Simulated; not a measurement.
C₂H₇ClSi₂, SMILES Cl[SiH]1C[SiH2]C1, energies of removing a hydrogen

With the program through its Python package.

At the Python prompt:
```pycon
>>> import dft as az
>>> def energy(molecule, charge=0, unpaired=0):
...     calc = molecule.calculation().basis(gaussian="cc-pVDZ").correlation("mp2")
...     if charge:
...         calc = calc.charge(charge)
...     if unpaired:
...         calc = calc.spin("collinear", total=unpaired)
...     return calc.run(threads=1, pin="off").report["free_energy_ev"]
...
>>> GEOMETRY = """
... Cl    2.85890    0.77340   -0.17660
... Si    1.00860    0.45000    0.74910
... C    -0.39190    1.19240   -0.23600
... Si   -1.10710   -0.46790   -0.70320
... C     0.29040   -1.20980    0.28820
... H     0.94530    0.74590    2.18770
... H    -1.08440    1.77700    0.40360
... H    -0.02890    1.75300   -1.12180
... H    -0.97520   -0.74420   -2.14110
... H    -2.41770   -0.70420   -0.08020
... H    -0.07900   -1.76270    1.17610
... H     0.98100   -1.80290   -0.34580
... """
>>> def without(molecule, index):
...     rest = az.Crystal.molecule()
...     for i, site in enumerate(molecule.cartesian_sites):
...         if i != index:
...             rest = rest.atom(site.symbol, site.position_ang)
...     return rest
...
>>> c2h7clsi2 = az.Crystal.molecule()
>>> for line in GEOMETRY.strip().splitlines():
...     symbol, *xyz = line.split()
...     c2h7clsi2 = c2h7clsi2.atom(symbol, [float(v) for v in xyz])
...
>>> whole = energy(c2h7clsi2, 0)

>>> hydrogen = energy(az.Crystal.molecule().atom("H", (0, 0, 0)), 0, 1)
>>> print(f"E(molecule) = {whole:.5f} eV, E(H) = {hydrogen:.5f} eV")
E(molecule) = -30417.71197 eV, E(H) = -13.58606 eV
>>> for index in [5, 11, 9]:
...     radical = energy(without(c2h7clsi2, index), 0, 1)
...     print(f"H{index}: homolysis {(radical + hydrogen - whole):.3f} eV")
...     anion = energy(without(c2h7clsi2, index), -1)
...     print(f"H{index}: loss of a proton {(anion - whole):.3f} eV")
...
H5: homolysis 3.766 eV
H5: loss of a proton 16.747 eV
H11: homolysis 4.607 eV
H11: loss of a proton 17.170 eV
H9: homolysis 3.823 eV
H9: loss of a proton 16.964 eV
```

Total energies depend on the basis set; only differences at equal settings carry meaning. The geometry is a force-field or estimated start, not a minimum of this method, and the basis set is short of its limit. All parts are taken at fixed geometry, without zero-point energy. Anions want diffuse functions, which this basis lacks. Finished in 23 s on 1 thread of Arm Neoverse V1, on a shared host, peak memory 0.36 GiB.

(Lines on the test bed's own set-up are left out of the output.)
